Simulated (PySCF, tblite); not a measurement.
**C₅H₁₃AsSi: geometry, infrared bands and NMR shifts**

What infrared bands and NMR shifts should C₅H₁₃AsSi (`C/C=C\C[As](C)[SiH3]`) show?

Computed with tblite 0.8.0 and PySCF 2.14.0, with density-fitted response routines of our own, on a single molecule in the gas phase. Atoms count from 0, in the outputs and in this text.

### Step 1. The starting structure

20 atoms, charge 0, multiplicity 1; geometry from: force field or distance geometry start.

Bonds of the start (Å): C0–C1 1.49, C1–C2 1.32, C2–C3 1.44, C3–As4 1.89, As4–C5 1.94, As4–Si6 2.30, C0–H7 1.10, C0–H8 1.10, C0–H9 1.14, C1–H10 1.11, C2–H11 1.12, C3–H12 1.12, C3–H13 1.14, C5–H14 1.14, C5–H15 1.10, C5–H16 1.10, Si6–H17 1.47, Si6–H18 1.47, Si6–H19 1.48.

### Step 2. Geometry optimisation with GFN2-xTB

Job settings and geometry (Å):

```
{"job": {"kind": "relax", "xc": "GFN2-xTB", "basis": "xTB"}, "charge": 0, "multiplicity": 1}
C     -1.882900    -0.289000     0.996600
C     -2.359800    -0.698300    -0.350400
C     -1.554600    -0.671200    -1.395000
C     -0.182200    -0.236100    -1.463500
As     0.789200     0.363600     0.048800
C      1.346100     2.217900     0.080800
Si     2.311500    -1.108300     0.942500
H     -1.135500    -0.949800     1.469100
H     -1.686700     0.790800     1.118100
H     -2.800600    -0.445500     1.649600
H     -3.396400    -1.060700    -0.485500
H     -2.038400    -1.011000    -2.345000
H     -0.142800     0.560400    -2.243800
H      0.393700    -1.086900    -1.956100
H      1.038200     2.687400     1.068900
H      2.436100     2.372000    -0.001900
H      0.852200     2.848100    -0.676500
H      3.433400    -0.387500     1.557600
H      2.899000    -2.008900    -0.057900
H      1.675400    -1.876400     2.040300
```

Launch:

```sh
$ OMP_NUM_THREADS=1 python probes_run.py task.json out
```

This one command runs all jobs of the session in turn.

The program printed:

```text
step      E/eV     max force
  0    -580.05285    3.639
  1    -580.55059    2.257
  2    -580.75136    1.646
  3    -580.90362    1.202
  4    -580.99566    0.761
  5    -581.04128    0.428
  6    -581.08544    0.555
  7    -581.13625    0.563
  8    -581.19962    0.725
  9    -581.26657    0.879
 10    -581.33559    0.771
 11    -581.40223    0.534
 12    -581.45498    0.577
 13    -581.50336    0.514
 14    -581.56235    0.526
 15    -581.62060    0.584
 16    -581.67026    0.503
 17    -581.70761    0.345
 18    -581.73036    0.378
 19    -581.74611    0.378
 20    -581.76020    0.354
 21    -581.77523    0.330
 22    -581.79522    0.420
 23    -581.81706    0.333
 24    -581.83579    0.267
 25    -581.85029    0.231
 26    -581.86355    0.319
 27    -581.87609    0.318
 28    -581.88509    0.222
 29    -581.89050    0.175
 30    -581.89472    0.146
 31    -581.89889    0.157
 32    -581.90238    0.162
 33    -581.90470    0.115
 34    -581.90626    0.100
 35    -581.90802    0.099
 36    -581.91123    0.164
 37    -581.91474    0.189
 38    -581.91777    0.131
 39    -581.92026    0.125
 40    -581.92253    0.126
 41    -581.92499    0.157
 42    -581.92762    0.126
 43    -581.93014    0.096
 44    -581.93246    0.101
 45    -581.93459    0.124
 46    -581.93646    0.103
 47    -581.93811    0.102
 48    -581.93974    0.117
 49    -581.94185    0.125
 50    -581.94474    0.166
 51    -581.94855    0.159
 52    -581.95296    0.185
 53    -581.95872    0.184
 54    -581.96394    0.240
 55    -581.97166    0.285
 56    -581.97668    0.152
 57    -581.98040    0.132
 58    -581.98221    0.144
 59    -581.98492    0.136
 60    -581.98778    0.121
 61    -581.98956    0.097
 62    -581.99142    0.076
 63    -581.99313    0.080
 64    -581.99507    0.137
 65    -581.99493    0.246
 66    -581.99875    0.117
 67    -582.00086    0.154
 68    -582.00517    0.105
 69    -582.00609    0.073
 70    -582.00710    0.054
 71    -582.00803    0.079
 72    -582.00912    0.089
 73    -582.01021    0.072
 74    -582.01104    0.068
 75    -582.01176    0.090
 76    -582.01270    0.094
 77    -582.01407    0.089
 78    -582.01567    0.082
 79    -582.01702    0.073
 80    -582.01793    0.072
 81    -582.01867    0.063
 82    -582.01950    0.090
 83    -582.02036    0.090
 84    -582.02109    0.060
 85    -582.02166    0.063
 86    -582.02218    0.066
 87    -582.02273    0.064
 88    -582.02339    0.073
 89    -582.02422    0.062
 90    -582.02535    0.090
 91    -582.02700    0.115
 92    -582.02932    0.124
 93    -582.03220    0.141
 94    -582.03548    0.138
 95    -582.03929    0.180
 96    -582.04350    0.164
 97    -582.04804    0.200
 98    -582.05254    0.167
 99    -582.05747    0.301
100    -582.06263    0.272
101    -582.06864    0.133
102    -582.07157    0.104
103    -582.07357    0.091
104    -582.07499    0.084
105    -582.07619    0.069
106    -582.07697    0.063
107    -582.07751    0.073
108    -582.07808    0.063
109    -582.07899    0.056
110    -582.07980    0.070
111    -582.08040    0.070
112    -582.08096    0.060
113    -582.08152    0.052
114    -582.08200    0.046
115    -582.08239    0.052
116    -582.08274    0.050
117    -582.08312    0.042
118    -582.08356    0.046
119    -582.08402    0.052
120    -582.08445    0.042
121    -582.08486    0.043
122    -582.08524    0.041
123    -582.08559    0.043
124    -582.08592    0.042
125    -582.08626    0.042
126    -582.08666    0.046
127    -582.08713    0.055
128    -582.08771    0.058
129    -582.08846    0.060
130    -582.08936    0.057
131    -582.09019    0.059
132    -582.09079    0.048
133    -582.09122    0.042
134    -582.09165    0.053
135    -582.09218    0.056
136    -582.09278    0.056
137    -582.09312    0.049
138    -582.09344    0.043
139    -582.09377    0.040
140    -582.09415    0.043
141    -582.09449    0.044
142    -582.09489    0.052
143    -582.09538    0.068
144    -582.09621    0.078
145    -582.09768    0.112
146    -582.09994    0.122
147    -582.10238    0.134
148    -582.10444    0.193
149    -582.10684    0.162
150    -582.10984    0.127
151    -582.11444    0.167
152    -582.12269    0.308
153    -582.13058    0.274
154    -582.13779    0.255
155    -582.14600    0.317
156    -582.14843    0.443
157    -582.15983    0.270
158    -582.16502    0.218
159    -582.17321    0.236
160    -582.17823    0.354
161    -582.18496    0.394
162    -582.19118    0.297
163    -582.19534    0.327
164    -582.20133    0.208
165    -582.20737    0.165
166    -582.21369    0.235
167    -582.22034    0.195
168    -582.22564    0.111
169    -582.22899    0.158
170    -582.23087    0.155
171    -582.23272    0.101
172    -582.23428    0.081
173    -582.23495    0.075
174    -582.23556    0.066
175    -582.23635    0.057
176    -582.23687    0.050
177    -582.23757    0.049
178    -582.23810    0.048
179    -582.23862    0.054
180    -582.23904    0.050
181    -582.23935    0.038
182    -582.23959    0.050
183    -582.23988    0.059
184    -582.24033    0.056
185    -582.24092    0.047
186    -582.24143    0.051
187    -582.24181    0.046
188    -582.24211    0.034
189    -582.24236    0.032
190    -582.24257    0.039
191    -582.24273    0.036
192    -582.24285    0.033
193    -582.24296    0.025
194    -582.24309    0.021
195    -582.24321    0.026
196    -582.24334    0.028
197    -582.24348    0.024
198    -582.24363    0.025
199    -582.24380    0.032
200    -582.24403    0.040
201    -582.24433    0.050
202    -582.24466    0.056
203    -582.24489    0.033
204    -582.24509    0.025
205    -582.24518    0.022
206    -582.24528    0.018
207    -582.24535    0.020
208    -582.24543    0.018
209    -582.24547    0.013
210    -582.24550    0.012
211    -582.24554    0.012
212    -582.24558    0.011
213    -582.24560    0.009
```

Step by step: (not every step is listed)

```tsv
step	energy from step 0 (eV)	largest force (eV/Å)
0	0.0000	3.6394
1	-0.4977	2.2568
2	-0.6985	1.6460
3	-0.8508	1.2016
4	-0.9428	0.7607
5	-0.9884	0.4282
6	-1.0326	0.5545
7	-1.0834	0.5627
8	-1.1468	0.7245
28	-1.8322	0.2222
48	-1.8869	0.1170
68	-1.9523	0.1055
88	-1.9705	0.0734
108	-2.0252	0.0628
128	-2.0349	0.0581
148	-2.0516	0.1931
168	-2.1728	0.1111
188	-2.1893	0.0344
208	-2.1926	0.0177
209	-2.1926	0.0135
210	-2.1926	0.0122
211	-2.1927	0.0117
212	-2.1927	0.0110
213	-2.1927	0.0090
```

Distances of close pairs at the start and the end, largest changes first:

```tsv
bond	before (Å)	after (Å)	change (Å)
C3–As4	1.895	2.004	+0.109
C0–H9	1.137	1.088	-0.049
C2–C3	1.441	1.490	+0.049
C5–H14	1.136	1.090	-0.047
C3–H13	1.139	1.093	-0.046
As4–C5	1.936	1.979	+0.043
C2–H11	1.119	1.083	-0.036
As4–Si6	2.298	2.326	+0.027
```

The final coordinates are the input of the step that follows.

### Step 3. Infrared spectrum with GFN2-xTB

Job settings and geometry (Å):

```
{"job": {"kind": "ir", "xc": "GFN2-xTB", "basis": "xTB"}, "charge": 0, "multiplicity": 1}
C     -2.668044    -0.271276     0.910282
C     -2.048805    -1.230139    -0.053388
C     -1.037930    -0.949926    -0.865719
C     -0.355794     0.370678    -0.969936
As     0.674189     0.819502     0.689011
C      1.918035     2.100356    -0.164581
Si     2.090712    -1.023555     0.610707
H     -2.219560    -0.400999     1.898978
H     -2.509598     0.761236     0.601453
H     -3.737142    -0.453731     1.001909
H     -2.460999    -2.230717    -0.048578
H     -0.650397    -1.733718    -1.504809
H     -1.087270     1.171736    -1.127988
H      0.330070     0.375134    -1.821055
H      2.719645     2.359363     0.526718
H      2.362440     1.690362    -1.071150
H      1.390871     3.020260    -0.423216
H      3.313502    -0.780998     1.388804
H      2.531501    -1.370222    -0.750973
H      1.439425    -2.212669     1.170496
```

The program printed:

```text
mode    cm-1     km/mol
  1      24.1      0.12
  2      52.1      0.20
  3      68.4      0.09
  4      91.2      0.01
  5     104.8      0.13
  6     139.9      0.28
  7     163.7      1.54
  8     172.8      0.67
  9     198.7      0.81
 10     301.7      0.88
 11     364.7      1.04
 12     395.6      4.80
 13     451.5     23.86
 14     457.1     28.56
 15     548.4     30.06
 16     564.1     45.18
 17     587.7     21.31
 18     741.5      6.84
 19     778.7    644.94
 20     793.8     66.23
 21     796.9     71.77
 22     807.1     63.25
 23     816.6    124.14
 24     826.5     38.78
 25     909.4      1.05
 26     955.0      3.44
 27    1025.3     21.83
 28    1039.8      5.96
 29    1082.0      4.02
 30    1142.4      4.06
 31    1184.1      8.29
 32    1262.5      2.49
 33    1317.0      1.44
 34    1352.8     18.03
 35    1400.1     13.14
 36    1454.9      0.65
 37    1464.7      0.19
 38    1466.0      7.35
 39    1472.0      2.89
 40    1479.0      5.71
 41    1714.3      9.73
 42    2168.4    300.50
 43    2196.9    322.38
 44    2220.6    314.71
 45    2891.2     43.52
 46    2932.3     30.97
 47    2955.0     33.46
 48    2965.3     52.78
 49    2973.5     27.41
 50    2987.1     31.48
 51    3007.9     17.89
 52    3022.9     33.40
 53    3036.8     31.60
 54    3058.7     79.53
```

The strongest bands and the atoms that carry them (share of the mass-weighted mode):

```tsv
cm⁻¹	km/mol	atoms
779	644.9	H18 29 %, H19 28 %, H17 23 %
794	66.2	H19 28 %, H17 25 %, H14 13 %
797	71.8	H19 25 %, H12 13 %, H18 11 %, H13 10 %
817	124.1	H18 32 %, H17 14 %, H19 11 %
2168	300.5	H18 97 %
2197	322.4	H17 97 %
2221	314.7	H19 97 %
3059	79.5	H10 75 %, H11 15 %
```

### Step 4. NMR shieldings: PBE0/pcSseg-1

The job, as its differences from that of step 3:

```diff
@@ -1,2 +1,2 @@
-{"job": {"kind": "ir", "xc": "GFN2-xTB", "basis": "xTB"}, "charge": 0, "multiplicity": 1}
+{"job": {"kind": "nmr", "xc": "PBE0", "basis": "pcSseg-1"}, "charge": 0, "multiplicity": 1}
 C     -2.668044    -0.271276     0.910282
```

Method: GIAO PBE0/pcSseg-1 NMR shielding, non-relativistic, gas phase.

The program printed:

```text
coarse grid: 71784 points
cycle   1  E = -2722.7299794613  dE = -4.229e-01  |g| = 7.826e-01  |ddm| = 4.050e+00
cycle   2  E = -2722.7194917166  dE =  1.049e-02  |g| = 6.713e-01  |ddm| = 8.482e-01
cycle   3  E = -2722.7860711027  dE = -6.658e-02  |g| = 1.205e-01  |ddm| = 5.901e-01
cycle   4  E = -2722.7893297917  dE = -3.259e-03  |g| = 3.278e-02  |ddm| = 1.658e-01
cycle   5  E = -2722.7896250921  dE = -2.953e-04  |g| = 8.814e-03  |ddm| = 4.155e-02
cycle   6  E = -2722.7896429872  dE = -1.790e-05  |g| = 3.158e-03  |ddm| = 9.940e-03
cycle   7  E = -2722.7896453834  dE = -2.396e-06  |g| = 8.878e-04  |ddm| = 3.236e-03
final grid: 150880 points
cycle   8  E = -2722.7897183522  dE =  8.081e-08  |g| = 1.275e-03  |ddm| = 3.101e-03
cycle   9  E = -2722.7897176470  dE =  7.052e-07  |g| = 2.089e-03  |ddm| = 2.739e-03
cycle  10  E = -2722.7897187469  dE = -1.100e-06  |g| = 2.077e-04  |ddm| = 1.769e-03
cycle  11  E = -2722.7897187577  dE = -1.081e-08  |g| = 1.742e-05  |ddm| = 1.886e-04
cycle  12  E = -2722.7897187578  dE = -5.457e-11  |g| = 5.022e-06  |ddm| = 2.175e-05
converged SCF energy = -2722.7897187578

GIAO shielding tensors (ppm)
atom      isotropic    diamagn.    paramagn.     s11        s22        s33       span
  0 C      168.882     249.923     -81.041    154.332    172.847    179.467     25.135
  1 C       49.117     255.965    -206.848    -69.607     57.682    159.275    228.881
  2 C       54.449     257.402    -202.953    -60.265     66.739    156.871    217.136
  3 C      155.474     251.084     -95.610    127.287    164.063    175.073     47.786
  4 As    1635.602    2878.472   -1242.871   1469.317   1581.553   1855.934    386.618
  5 C      176.876     248.270     -71.395    160.370    179.088    191.169     30.799
  6 Si     424.592     881.317    -456.724    376.416    419.015    478.346    101.929
  7 H       29.799      30.808      -1.009     24.929     29.669     34.798      9.870
  8 H       29.475      32.016      -2.540     25.193     31.440     31.792      6.599
  9 H       30.061      27.599       2.462     25.540     27.329     37.314     11.774
 10 H       25.780      31.197      -5.417     23.212     25.566     28.563      5.351
 11 H       25.648      32.770      -7.122     22.769     25.750     28.425      5.656
 12 H       28.615      32.511      -3.896     24.225     26.808     34.813     10.588
 13 H       29.622      33.210      -3.588     24.957     28.304     35.603     10.646
 14 H       30.813      29.196       1.617     25.301     27.113     40.026     14.725
 15 H       30.688      30.643       0.045     25.194     28.840     38.031     12.837
 16 H       30.481      29.864       0.617     24.838     27.548     39.058     14.220
 17 H       27.931      29.689      -1.759     24.225     25.222     34.346     10.121
 18 H       27.942      30.240      -2.298     24.393     25.751     33.681      9.288
 19 H       27.717      29.956      -2.239     23.606     25.978     33.568      9.962
```

Run time: 76 s. Hardware: 1 thread of Arm Neoverse N1, shared host; peak memory 1.1 GiB.

The references, computed at this level on geometries of the same kind, shield at (ppm): ¹H TMS 31.72, ¹³C TMS 186.9, ²⁹Si TMS 349.2, ⁷⁵As AsH3 1989. Their shielding less the atom's gives the shift. The references are single molecules in the gas phase. Shifts against hydride references such as AlH4− lie on their own scale. Atoms listed in one row are averaged.

```tsv
atoms	environment	σ (ppm)	δ (ppm)
C1	alkene CH	49.1	137.8
C2	alkene CH	54.4	132.5
C3	allylic sp3 CH2 bonded to As	155.5	31.5
C0	allylic methyl carbon	168.9	18.0
C5	methyl carbon bonded to As	176.9	10.0
H11	hydrogen on an alkene CH	25.65	6.07
H10	hydrogen on an alkene CH	25.78	5.94
H17, H18, H19	hydrogen on a silicon bonded to As	27.86	3.85
H12, H13	hydrogen on an allylic sp3 CH2 bonded to As	29.12	2.60
H7, H8, H9	hydrogen on an allylic methyl carbon	29.78	1.94
H14, H15, H16	hydrogen on a methyl carbon bonded to As	30.66	1.06
As4	arsenic bonded to 2 C, Si	1636	353
Si6	silicon bonded to As, 3 H	424.6	-75.4
```

Charges from the same density, by scheme (e):

```tsv
atoms	Mulliken	IAO	Hirshfeld	ESP fit
C0	-0.23	-0.43	-0.12	-0.54
C1	-0.21	-0.15	-0.05	0.29
C2	-0.18	-0.17	-0.06	-0.72
C3	-0.31	-0.43	-0.12	0.16
As4	-0.18	0.26	0.14	-0.16
C5	-0.42	-0.60	-0.17	-0.37
Si6	0.41	0.35	0.22	0.39
```

Mayer bond orders: C0–C1 1.07, C1–C2 1.93, C2–C3 1.04, C3–As4 0.96, As4–C5 1.02, As4–Si6 0.91.

### Step 5. Outcome

```
                                                              quantity                                   value
                             strongest single infrared mode (GFN2-xTB)                    779 cm⁻¹, 645 km/mol
                                          zero-point energy (GFN2-xTB)                           97.8 kcal/mol
                                ¹³C shifts against TMS (PBE0/pcSseg-1)      137.8, 132.5, 31.5, 18.0, 10.0 ppm
¹H shifts against TMS (PBE0/pcSseg-1, means over atoms taken as alike)  6.07, 5.94, 3.85, 2.60, 1.94, 1.06 ppm
                              ⁷⁵As shifts against AsH3 (PBE0/pcSseg-1)                                 353 ppm
                               ²⁹Si shifts against TMS (PBE0/pcSseg-1)                               -75.4 ppm
```

**Reading.** Over 213 steps the energy fell by 2.193 eV; of the close pairs, C3–As4 changed most, 1.895 to 2.004 Å. All 54 modes are real, so the xTB geometry is a minimum. The strongest single mode, at 779 cm⁻¹, is spread over several atoms, H18, H19, H17 among them. GFN2-xTB is a fitted tight-binding method: band positions and strengths are rough. Its intensities can rank the bands wrongly. At PBE0/pcSseg-1: The widest tensor belongs to As4: span 387 ppm, with a paramagnetic part of -1243 ppm. Spin-orbit coupling is left out, which matters for shieldings and couplings at and beside the heavy atoms.
